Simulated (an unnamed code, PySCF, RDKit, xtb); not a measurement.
# Which structure has the formula [CH8ClSi3]+?, part 3 of 3

Given the formula [CH8ClSi3]+ (charge +1) and nothing else, which arrangement of the atoms is the most stable in the gas at 400 K, and what are its properties?

xtb, the unnamed code and PySCF; isolated molecules. Earlier steps stand in the parts before.

## 16. Electronic excitations (TD-PBE0/def2-SVPD)

An in-house driver calls PySCF's response routines at TD-PBE0/def2-SVPD; it has no typed input.

Standard output:

```text
coarse grid: 12544 points
cycle   1  E = -1370.1813476489  dE =  3.414e-01  |g| = 3.624e-01  |ddm| = 4.044e+00
cycle   2  E = -1370.1792003589  dE =  2.147e-03  |g| = 3.749e-01  |ddm| = 1.081e+00
cycle   3  E = -1370.2210280692  dE = -4.183e-02  |g| = 4.807e-02  |ddm| = 5.839e-01
cycle   4  E = -1370.2216719441  dE = -6.439e-04  |g| = 1.756e-02  |ddm| = 9.880e-02
cycle   5  E = -1370.2217650834  dE = -9.314e-05  |g| = 4.150e-03  |ddm| = 2.890e-02
cycle   6  E = -1370.2217701213  dE = -5.038e-06  |g| = 5.250e-04  |ddm| = 8.951e-03
final grid: 101712 points
cycle   7  E = -1370.3788743833  dE = -1.043e-05  |g| = 4.133e-03  |ddm| = 3.845e-02
cycle   8  E = -1370.3788711395  dE =  3.244e-06  |g| = 5.355e-03  |ddm| = 1.104e-02
cycle   9  E = -1370.3788790458  dE = -7.906e-06  |g| = 2.802e-04  |ddm| = 6.218e-03
cycle  10  E = -1370.3788790700  dE = -2.421e-08  |g| = 6.725e-05  |ddm| = 6.025e-04
cycle  11  E = -1370.3788790713  dE = -1.320e-09  |g| = 1.907e-05  |ddm| = 1.474e-04
cycle  12  E = -1370.3788790715  dE = -1.403e-10  |g| = 2.562e-06  |ddm| = 4.296e-05
converged SCF energy = -1370.3788790715

Static polarisability (au): isotropic 97.656, principal 79.804 102.919 110.247

Singlet excitations
state   eV       nm        f      main configurations
  1   5.7501    215.6   0.01341   H->L 0.98
  2   6.5881    188.2   0.00257   H-3->L 0.65, H-2->L 0.27
  3   6.6264    187.1   0.01481   H->L+1 0.92
  4   6.8172    181.9   0.00819   H-1->L 0.74, H-3->L 0.11, H-2->L 0.10
  5   6.8373    181.3   0.00678   H-2->L 0.55, H-3->L 0.19, H-1->L 0.17
  6   7.1658    173.0   0.02287   H-1->L+1 0.68, H-3->L+1 0.14
  7   7.1953    172.3   0.01144   H-3->L+1 0.71, H-1->L+1 0.16
  8   7.4567    166.3   0.02124   H->L+2 0.83

Triplet excitations (Tamm-Dancoff, eV): 4.9827 6.1486 6.1943
```

The roots found:

| excited state | energy (eV) | strength |
| --- | --- | --- |
| 1 | 5.750 | 0.0134 |
| 2 | 6.588 | 0.0026 |
| 3 | 6.626 | 0.0148 |
| 4 | 6.817 | 0.0082 |
| 5 | 6.837 | 0.0068 |
| 6 | 7.166 | 0.0229 |
| 7 | 7.195 | 0.0114 |
| 8 | 7.457 | 0.0212 |

## 17. NMR shieldings (GIAO PBE0/pcSseg-1)

An in-house driver calls PySCF's response routines at GIAO PBE0/pcSseg-1; it has no typed input.

Standard output:

```text
coarse grid: 12544 points
cycle   1  E = -1370.6802391562  dE =  3.744e-01  |g| = 3.923e-01  |ddm| = 3.212e+00
cycle   2  E = -1370.6783906383  dE =  1.849e-03  |g| = 4.074e-01  |ddm| = 8.128e-01
cycle   3  E = -1370.7226624623  dE = -4.427e-02  |g| = 4.908e-02  |ddm| = 4.233e-01
cycle   4  E = -1370.7232966120  dE = -6.341e-04  |g| = 1.844e-02  |ddm| = 7.278e-02
cycle   5  E = -1370.7233857831  dE = -8.917e-05  |g| = 3.405e-03  |ddm| = 2.038e-02
cycle   6  E = -1370.7233883854  dE = -2.602e-06  |g| = 8.360e-04  |ddm| = 4.423e-03
final grid: 101712 points
cycle   7  E = -1370.7493869435  dE = -1.651e-05  |g| = 5.019e-03  |ddm| = 1.360e-02
cycle   8  E = -1370.7493840064  dE =  2.937e-06  |g| = 5.563e-03  |ddm| = 8.283e-03
cycle   9  E = -1370.7493917646  dE = -7.758e-06  |g| = 6.716e-04  |ddm| = 5.144e-03
cycle  10  E = -1370.7493918662  dE = -1.016e-07  |g| = 1.394e-04  |ddm| = 7.078e-04
cycle  11  E = -1370.7493918714  dE = -5.150e-09  |g| = 2.444e-05  |ddm| = 1.769e-04
cycle  12  E = -1370.7493918715  dE = -1.398e-10  |g| = 4.755e-06  |ddm| = 3.172e-05
converged SCF energy = -1370.7493918715

GIAO shielding tensors (ppm)
atom      isotropic    diamagn.    paramagn.     s11        s22        s33       span
  0 C      190.873     261.101     -70.228    172.793    191.455    208.370     35.578
  1 Cl     927.473    1149.063    -221.590    816.437    954.856   1011.124    194.687
  2 Si     294.732     879.259    -584.527    176.660    283.280    424.257    247.597
  3 Si     407.635     881.654    -474.019    362.143    401.203    459.558     97.415
  4 Si     289.635     876.625    -586.990    183.471    316.391    369.043    185.572
  5 H       25.310      28.250      -2.940     21.126     23.618     31.186     10.060
  6 H       25.218      27.609      -2.392     21.113     23.601     30.939      9.825
  7 H       26.390      29.163      -2.772     22.653     23.574     32.944     10.291
  8 H       26.597      29.465      -2.868     23.096     23.865     32.831      9.736
  9 H       30.292      32.016      -1.724     25.084     26.917     38.874     13.791
 10 H       30.199      28.965       1.233     24.234     26.429     39.933     15.699
 11 H       25.618      25.597       0.020     21.457     23.714     31.682     10.225
 12 H       25.225      24.947       0.278     20.732     23.514     31.430     10.698
```

Isotropic shieldings, averaged over atoms that the bond graph makes equivalent (absolute, not shifts):

| atoms | shielding (ppm) |
| --- | --- |
| C1 | 190.9 |
| Cl2 | 927.5 |
| Si3 | 294.7 |
| Si4 | 407.6 |
| Si5 | 289.6 |
| H6, H7 | 25.26 |
| H8, H9 | 26.49 |
| H10, H11 | 30.25 |
| H12, H13 | 25.42 |

## 18. One electron fewer at the same geometry (PBE0/def2-SVPD)

The input, input.yaml:

```yaml
basis:
  gaussian: {orbitals: def2-SVPD}
crystal:
  periodic: [false, false, false]
  atoms:
    - {symbol: C, position_ang: [1.352794, 1.490366, 0.652601]}
    - {symbol: Cl, position_ang: [1.788264, 1.310688, -2.545242]}
    - {symbol: Si, position_ang: [0.058546, -0.074028, -2.029948]}
    - {symbol: Si, position_ang: [-0.314449, 0.688924, 0.182301]}
    - {symbol: Si, position_ang: [2.135949, 2.531743, -0.677835]}
    - {symbol: H, position_ang: [0.709405, -1.381378, -2.251124]}
    - {symbol: H, position_ang: [-0.888505, 0.276702, -3.106938]}
    - {symbol: H, position_ang: [-0.654873, -0.450272, 1.060898]}
    - {symbol: H, position_ang: [-1.391336, 1.702999, 0.122549]}
    - {symbol: H, position_ang: [2.056966, 0.708623, 0.964401]}
    - {symbol: H, position_ang: [1.185773, 2.136482, 1.527430]}
    - {symbol: H, position_ang: [1.429838, 3.781154, -1.009804]}
    - {symbol: H, position_ang: [3.604626, 2.622332, -0.713593]}
total_charge: 2
magnetization: {spin_polarized: true, initial_magnetization: 1}
hamiltonian: {xc: pbe0}
```

Command:

```bash
dft run input.yaml --threads 2 --pin off --max-ram 4350MiB --events-out events.jsonl --progress --plain --runs-dir runs
```

Standard output, shortened:

```text
Warning: RAYON_NUM_THREADS=2 ignored (pool sized by the plan → 2); use --threads N
[... 2 set-up lines as earlier in the session ...]
[...]
1702 factors; their error is unknown
[...]
mean field -37274.87818718 eV, -1369.8265075591 hartree, gradient 1.7e-5 eV, S^2 0.753255; 7 other end points of the search recorded, 0 dependent functions left out
reference -37274.87823649 eV, -1369.8265093711 hartree; 36, 35 occupied and 147, 148 virtual orbitals, 1702 factors
Total energy: -37274.87823649 eV, -1369.8265093711 hartree
```

It took 15 s on 2 threads of Intel Xeon 6975P-C (Granite Rapids), shared host; peak memory 0.84 GiB.

Difference from the parent: 15.03 eV.

## 19. One electron more at the same geometry (PBE0/def2-SVPD)

Edit input.yaml of step 18 so:

```diff
@@ -1,3 +1 @@
-basis:
-  gaussian: {orbitals: def2-SVPD}
 crystal:
@@ -18,3 +16,5 @@
     - {symbol: H, position_ang: [3.604626, 2.622332, -0.713593]}
-total_charge: 2
+basis:
+  gaussian: {orbitals: def2-SVPD}
+scf: {lower_state_search: "off"}
 magnetization: {spin_polarized: true, initial_magnetization: 1}
```

Command:

```bash
dft run input.yaml --threads 2 --pin off --max-ram 4350MiB --events-out events.jsonl --progress --plain --runs-dir runs
```

Standard output, shortened:

```text
Warning: RAYON_NUM_THREADS=2 ignored (pool sized by the plan → 2); use --threads N
[... 2 set-up lines as earlier in the session ...]
[...]
1702 factors; their error is unknown
[...]
mean field -37294.34432637 eV, -1370.5418749796 hartree, gradient 5.9e-6 eV, S^2 0.754497; 0 other end points of the search recorded, 0 dependent functions left out
reference -37294.34437484 eV, -1370.5418767610 hartree; 37, 36 occupied and 146, 147 virtual orbitals, 1702 factors
Total energy: -37294.34437484 eV, -1370.5418767610 hartree
Checks for a lower state left out: stability, starts, cluster_reference, orbital_swaps, neighbouring_geometries, increment
```

It took 5.1 s on 2 threads of Intel Xeon 6975P-C (Granite Rapids), shared host; peak memory 0.73 GiB.

Parent less the species with the added electron: 4.44 eV.

## 20. The triplet at the same geometry (PBE0/def2-SVPD)

Edit input.yaml of step 19 so:

```diff
@@ -18,4 +18,4 @@
   gaussian: {orbitals: def2-SVPD}
-scf: {lower_state_search: "off"}
-magnetization: {spin_polarized: true, initial_magnetization: 1}
-hamiltonian: {xc: pbe0}
+total_charge: 1
+magnetization: {spin_polarized: true, initial_magnetization: 2}
+hamiltonian: {xc: {name: PBE0}}
```

Command:

```bash
dft run input.yaml --threads 2 --pin off --max-ram 4350MiB --events-out events.jsonl --progress --plain --runs-dir runs
```

Standard output, shortened:

```text
Warning: RAYON_NUM_THREADS=2 ignored (pool sized by the plan → 2); use --threads N
[... 2 set-up lines as earlier in the session ...]
[...]
1702 factors; their error is unknown
[...]
mean field -37284.84246263 eV, -1370.1926879276 hartree, gradient 1.6e-5 eV, S^2 2.004016; 4 other end points of the search recorded, 0 dependent functions left out
reference -37284.84250949 eV, -1370.1926896496 hartree; 37, 35 occupied and 146, 148 virtual orbitals, 1702 factors
Total energy: -37284.84250949 eV, -1370.1926896496 hartree
```

Wall time 9.6 s (2 threads of Intel Xeon 6975P-C (Granite Rapids), shared host); peak memory 0.85 GiB.

It lies 5.06 eV above the singlet.

## 21. What came out

The summary covers parts 1 to 3.

| quantity | value |
| --- | --- |
| lowest structure found | C1[SiH2][SiH2][Cl+][SiH2]1, singlet, C1 |
| next finalist | [SiH3][Si@H]1C[SiH2][Cl+]1, singlet, 2.6 kcal/mol higher in G |
| share at equilibrium, among the finalists | 95.5 % |
| funnel | 119 starts, 91 minima at GFN2-xTB, 19 screening runs, 4 rescued, 6 relaxed, 3 ranked |
| harmonic wavenumbers, lowest and highest (B3LYP/6-31G*) | 44 and 3106 cm⁻¹ |
| rotational constants, same geometry | 0.07102, 0.06351, 0.03572 cm⁻¹ |
| HOMO energy (PBE0/def2-SVPD) | -13.12 eV |
| LUMO energy (PBE0/def2-SVPD) | -6.03 eV |
| HOMO–LUMO gap (PBE0/def2-SVPD) | 7.09 eV |
| lowest excitation (TD-PBE0/def2-SVPD) | 5.75 eV (f = 0.013) |
| strongest of the states computed, same level | 7.17 eV (f = 0.023) |
| lowest triplet excitation, same level, Tamm-Dancoff | 4.98 eV |
| vertical ionisation energy | 15.03 eV |
| vertical recombination energy (electron added) | 4.44 eV |
| vertical triplet less singlet | +5.06 eV |

In words: The search ends on `C1[SiH2][SiH2][Cl+][SiH2]1`. The margin, 2.6 kcal/mol, is modest. GFN2-xTB, HF/STO-3G, r2SCAN-D4/def2-SVP, B3LYP/6-31G*, HF/def2-SVP and MP2/def2-SVP already put its bonding pattern lowest among the structures in one piece. 54 minima inside the window were never screened. The search is not exhaustive (a finite list of starts, one conformer a finalist), so a lower isomer can't be ruled out. Patterns outside the rules of the enumeration were met only by chance.
